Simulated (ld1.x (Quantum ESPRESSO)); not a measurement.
# Ytterbium: generating and testing a TM potential

Aim: build the potential from the settings below, then test how well it stands in for the atom: other configurations, scattering, ghost states and the plane-wave cutoff that it needs.

Method: ld1.x (Quantum ESPRESSO) 7.5, PBE, scalar-relativistic.

**1. Settings**

The settings as typed:

* element: ytterbium (Yb, Z = 70)
* type: norm-conserving Troullier–Martins (Kleinman–Bylander form)
* frozen core: [Kr] 4d10
* valence charge: 24
* reference configuration: 4f14 5s2 5p6 5d0 6s2 6p0
* partial waves: 5s (bound): rc 1.90 bohr; 5d (bound, empty): rc 3.55 bohr; 4f (bound): rc 1.05 bohr; 5p (bound): rc 1.90 bohr
* occupied shells without a wave: 6s
* local potential: the p channel
* core correction: Bessel-smoothed model core, default radius (core density twice the valence density)

The outer shells as boxes (Hund's rule for the drawing; the calculation is spin-unpolarised):

```
[Kr] core
4d [↑↓][↑↓][↑↓][↑↓][↑↓]
4f [↑↓][↑↓][↑↓][↑↓][↑↓][↑↓][↑↓]
5s [↑↓]
5p [↑↓][↑↓][↑↓]
5d [  ][  ][  ][  ][  ]
6s [↑↓]
6p [  ][  ][  ]
```

An earlier all-electron run gives the scale for the radii.

All-electron outer shells of the reference configuration (PBE, scalar-relativistic, ld1.x):

```csv
shell,level (eV),outermost node (bohr),outermost maximum (bohr)
4p,-338.25,0.26,0.48
4d,-177.93,0.24,0.49
5s,-54.92,0.58,1.07
5p,-27.42,0.62,1.24
6s,-3.92,1.47,3.28
4f,-3.01,–,0.49
6p,-1.11,1.81,4.66
5d,-0.67,0.70,2.12
```

**2. Generation**

File Yb.in:

```
 &input
   title='Yb', zed=70., rel=1, dft='PBE', iswitch=3,
   config='[Xe] 4f14 5d0 6s2 6p0',
   nld=4, rlderiv=3.85, eminld=-6.0, emaxld=5.0, deld=0.02
 /
 &inputp
   pseudotype=2, tm=.true., lloc=1,
   nlcc=.true., new_core_ps=.true.,
   file_pseudopw='Yb.UPF', file_wfcaegen='ae.wfc', file_wfcncgen='nc.wfc', file_beta='beta', file_chi='chi'
 /
4
5S  1  0   2.00   0.00  1.90  1.90  0.0
5D  3  2   0.00   0.00  3.55  3.55  0.0
4F  4  3  14.00   0.00  1.05  1.05  0.0
5P  2  1   6.00   0.00  1.90  1.90  0.0
 &test
   configts(1)='4f14 5s2 5p6 5d0 6s2 6p0'
 /
```

Run with:

```bash
ld1.x < Yb.in > Yb.out
```

The output, Yb.out (without the banner and most projector matrices):

```text
     Program LD1 v.7.5
     --------------------------- All-electron run ----------------------------

     Yb
     scalar relativistic calculation

     atomic number is 70.00
     dft =PBE   lsd =0 sic =0 latt =0  beta=0.20 tr2=1.0E-14
     Exchange-correlation= PBE
                           (   1   4   3   4   0   0   0)
     mesh =1269 r(mesh) =  99.63413 a.u. xmin = -7.00 dx = 0.01250
     1 Ry =  13.60569312 eV, c = 137.03599908

     n l     nl                  e(Ry)          e(Ha)          e(eV)
     1 0     1S 1( 2.00)     -4501.4844     -2250.7422    -61245.8154
     2 0     2S 1( 2.00)      -762.6556      -381.3278    -10376.4579
     2 1     2P 1( 6.00)      -672.0889      -336.0445     -9144.2359
     3 0     3S 1( 2.00)      -171.9014       -85.9507     -2338.8370
     3 1     3P 1( 6.00)      -144.6057       -72.3028     -1967.4603
     4 0     4S 1( 2.00)       -33.8182       -16.9091      -460.1197
     4 1     4P 1( 6.00)       -24.8609       -12.4305      -338.2503
     3 2     3D 1(10.00)      -111.3992       -55.6996     -1515.6638
     5 0     5S 1( 2.00)        -4.0368        -2.0184       -54.9231
     5 1     5P 1( 6.00)        -2.0154        -1.0077       -27.4211
     4 2     4D 1(10.00)       -13.0777        -6.5388      -177.9311
     4 3     4F 1(14.00)        -0.2214        -0.1107        -3.0118
     5 2     5D 1( 0.00)        -0.0489        -0.0245        -0.6658
     6 0     6S 1( 2.00)        -0.2880        -0.1440        -3.9184
     6 1     6P 1( 0.00)        -0.0813        -0.0406        -1.1057

     final scf error:  2.3E-15 reached in  38 iterations

     Etot =  -28119.618122 Ry,  -14059.809061 Ha, -382586.894903 eV

     Ekin =   30648.268580 Ry,   15324.134290 Ha,  416990.937056 eV
     Encl =  -69224.606105 Ry,  -34612.303052 Ha, -941848.747218 eV
     Eh   =   11042.278697 Ry,    5521.139348 Ha,  150237.855324 eV
     Exc  =    -585.559294 Ry,    -292.779647 Ha,   -7966.940066 eV

     normalization and overlap integrals

     s(1S/1S) =  1.000000  <r> =   0.0197  <r2> =    0.0005  r(max) =   0.0123
     s(2S/2S) =  1.000000  <r> =   0.0833  <r2> =    0.0082  r(max) =   0.0708
     s(2P/2P) =  1.000000  <r> =   0.0741  <r2> =    0.0067  r(max) =   0.0572
     s(3S/3S) =  1.000000  <r> =   0.2167  <r2> =    0.0537  r(max) =   0.1997
     s(3P/3P) =  1.000000  <r> =   0.2162  <r2> =    0.0542  r(max) =   0.1972
     s(4S/4S) =  1.000000  <r> =   0.4879  <r2> =    0.2688  r(max) =   0.4557
     s(4P/4P) =  1.000000  <r> =   0.5182  <r2> =    0.3057  r(max) =   0.4790
     s(3D/3D) =  1.000000  <r> =   0.1961  <r2> =    0.0451  r(max) =   0.1595
     s(5S/5S) =  1.000000  <r> =   1.2082  <r2> =    1.6466  r(max) =   1.0661
     s(5P/5P) =  1.000000  <r> =   1.4508  <r2> =    2.4071  r(max) =   1.2386
     s(4D/4D) =  1.000000  <r> =   0.5600  <r2> =    0.3644  r(max) =   0.4912
     s(4F/4F) =  1.000001  <r> =   0.7913  <r2> =    0.8865  r(max) =   0.4851
     s(5D/5D) =  1.000000  <r> =   3.9147  <r2> =   20.6167  r(max) =   2.1202
     s(6S/6S) =  1.000000  <r> =   3.9257  <r2> =   17.6385  r(max) =   3.2838
     s(6P/6P) =  1.000000  <r> =   5.8547  <r2> =   39.8916  r(max) =   4.6600

     ------------------------ End of All-electron run ------------------------

     --------------------- Generating NC pseudopotential ---------------------

      Generating local pot.: lloc=1, matching radius rcloc =   1.9000

      Computing core charge for nlcc:

       r > 0.60 : true rho core
      Core charge pseudized with two Bessel functions
      Integrated core pseudo-charge :  28.40

      Wfc   5S  rcut= 1.918  Using Troullier-Martins method

      Wfc   5D  rcut= 3.584  Using Troullier-Martins method

      Wfc   4F  rcut= 1.053  Using Troullier-Martins method

     ------------------- End of pseudopotential generation -------------------

     [... the all-electron block is printed once more ...]


     Computing logarithmic derivative in   3.83924

       Warning: n=4, l=3 expected 0 nodes, found 1
       Setting wfc to zero for this iteration
       (This warning will only be printed once per wavefunction)

     Computing logarithmic derivative in   3.83924
     Computing the partial wave expansion
     R is outside the sphere for l=    0 j= 0.00
       no projector for channel:   1
     R is outside the sphere for l=    2 j= 0.00
     R is outside the sphere for l=    3 j= 0.00

     ---------------------- Testing the pseudopotential ----------------------

     Yb
     scalar relativistic calculation

     atomic number is 70.00   valence charge is 24.00
     dft =PBE   lsd =0 sic =0 latt =0  beta=0.20 tr2=1.0E-14
     mesh =1269 r(mesh) =  99.63413 xmin = -7.00 dx = 0.01250

     n l     nl             e AE (Ry)        e PS (Ry)    De AE-PS (Ry)
     4 3     4F   1(14.00)       -0.22136       -0.22134       -0.00003
     1 0     5S   1( 2.00)       -4.03678       -4.03677       -0.00000
     2 1     5P   1( 6.00)       -2.01541       -2.01542        0.00000
     3 2     5D   1( 0.00)       -0.04894       -0.04894       -0.00000
     2 0     6S   1( 2.00)       -0.28800       -0.28066       -0.00733  !
     3 1     6P   1( 0.00)       -0.08127       -0.08322        0.00195

     eps = 1.4E-15  iter = 30

     Etot =  -28119.618122 Ry,  -14059.809061 Ha, -382586.894903 eV
     Etotps =  -598.963277 Ry,    -299.481639 Ha,   -8149.310545 eV

     Ekin =     578.594815 Ry,     289.297407 Ha,    7872.183494 eV
     Encl =    -997.279541 Ry,    -498.639771 Ha,  -13568.679399 eV
     Ehrt =     470.328998 Ry,     235.164499 Ha,    6399.152010 eV
     Ecxc =    -178.063660 Ry,     -89.031830 Ha,   -2422.679521 eV
     (Ecc =    -112.190197 Ry,     -56.095098 Ha,   -1526.425391 eV)
     Epseu=    -472.543888 Ry,    -236.271944 Ha,   -6429.287129 eV

     ---------------------- End of pseudopotential test ----------------------
```

It took 2.5 s on 1 thread of Neoverse-V2, shared host. This counts the later configuration tests of the new file too.

All-electron and pseudo partial waves u(r) = r·R(r), from the program's wave files:

| r (bohr) | 4f AE | 4f PS | 5d AE | 5d PS |
| --- | --- | --- | --- | --- |
| 0.178 | 0.4362 | 0.1116 | 0.0771 | 0.0019 |
| 0.355 | 1.0443 | 0.8417 | -0.1580 | 0.0142 |
| 0.533 | 1.1386 | 1.2994 | -0.1414 | 0.0448 |
| 0.710 | 1.0010 | 1.0796 | 0.0065 | 0.0964 |
| 0.888 | 0.8244 | 0.8288 | 0.1601 | 0.1668 |
| 1.065 | 0.6681 | 0.6681 | 0.2805 | 0.2474 |
| 1.243 | 0.5402 | 0.5402 | 0.3664 | 0.3290 |
| 1.420 | 0.4392 | 0.4392 | 0.4230 | 0.4007 |
| 1.598 | 0.3591 | 0.3591 | 0.4583 | 0.4561 |
| 1.775 | 0.2962 | 0.2962 | 0.4783 | 0.4919 |
| 1.953 | 0.2460 | 0.2460 | 0.4878 | 0.5096 |
| 2.130 | 0.2061 | 0.2061 | 0.4903 | 0.5131 |
| 2.308 | 0.1738 | 0.1738 | 0.4882 | 0.5071 |
| 2.485 | 0.1478 | 0.1478 | 0.4831 | 0.4962 |
| 2.662 | 0.1265 | 0.1265 | 0.4761 | 0.4837 |
| 2.840 | 0.1090 | 0.1090 | 0.4680 | 0.4715 |
| 3.018 | 0.0944 | 0.0944 | 0.4591 | 0.4603 |
| 3.195 | 0.0823 | 0.0823 | 0.4499 | 0.4501 |
| 3.373 | 0.0721 | 0.0721 | 0.4401 | 0.4401 |
| 3.550 | 0.0634 | 0.0634 | 0.4300 | 0.4300 |
| 3.728 | 0.0560 | 0.0560 | 0.4194 | 0.4194 |
| 3.905 | 0.0496 | 0.0496 | 0.4085 | 0.4085 |
| 4.083 | 0.0440 | 0.0440 | 0.3972 | 0.3972 |
| 4.260 | 0.0391 | 0.0391 | 0.3856 | 0.3856 |
| 4.438 | 0.0348 | 0.0348 | 0.3738 | 0.3738 |
| 4.615 | 0.0311 | 0.0311 | 0.3620 | 0.3620 |

(Part 1 of 2 ends here.)
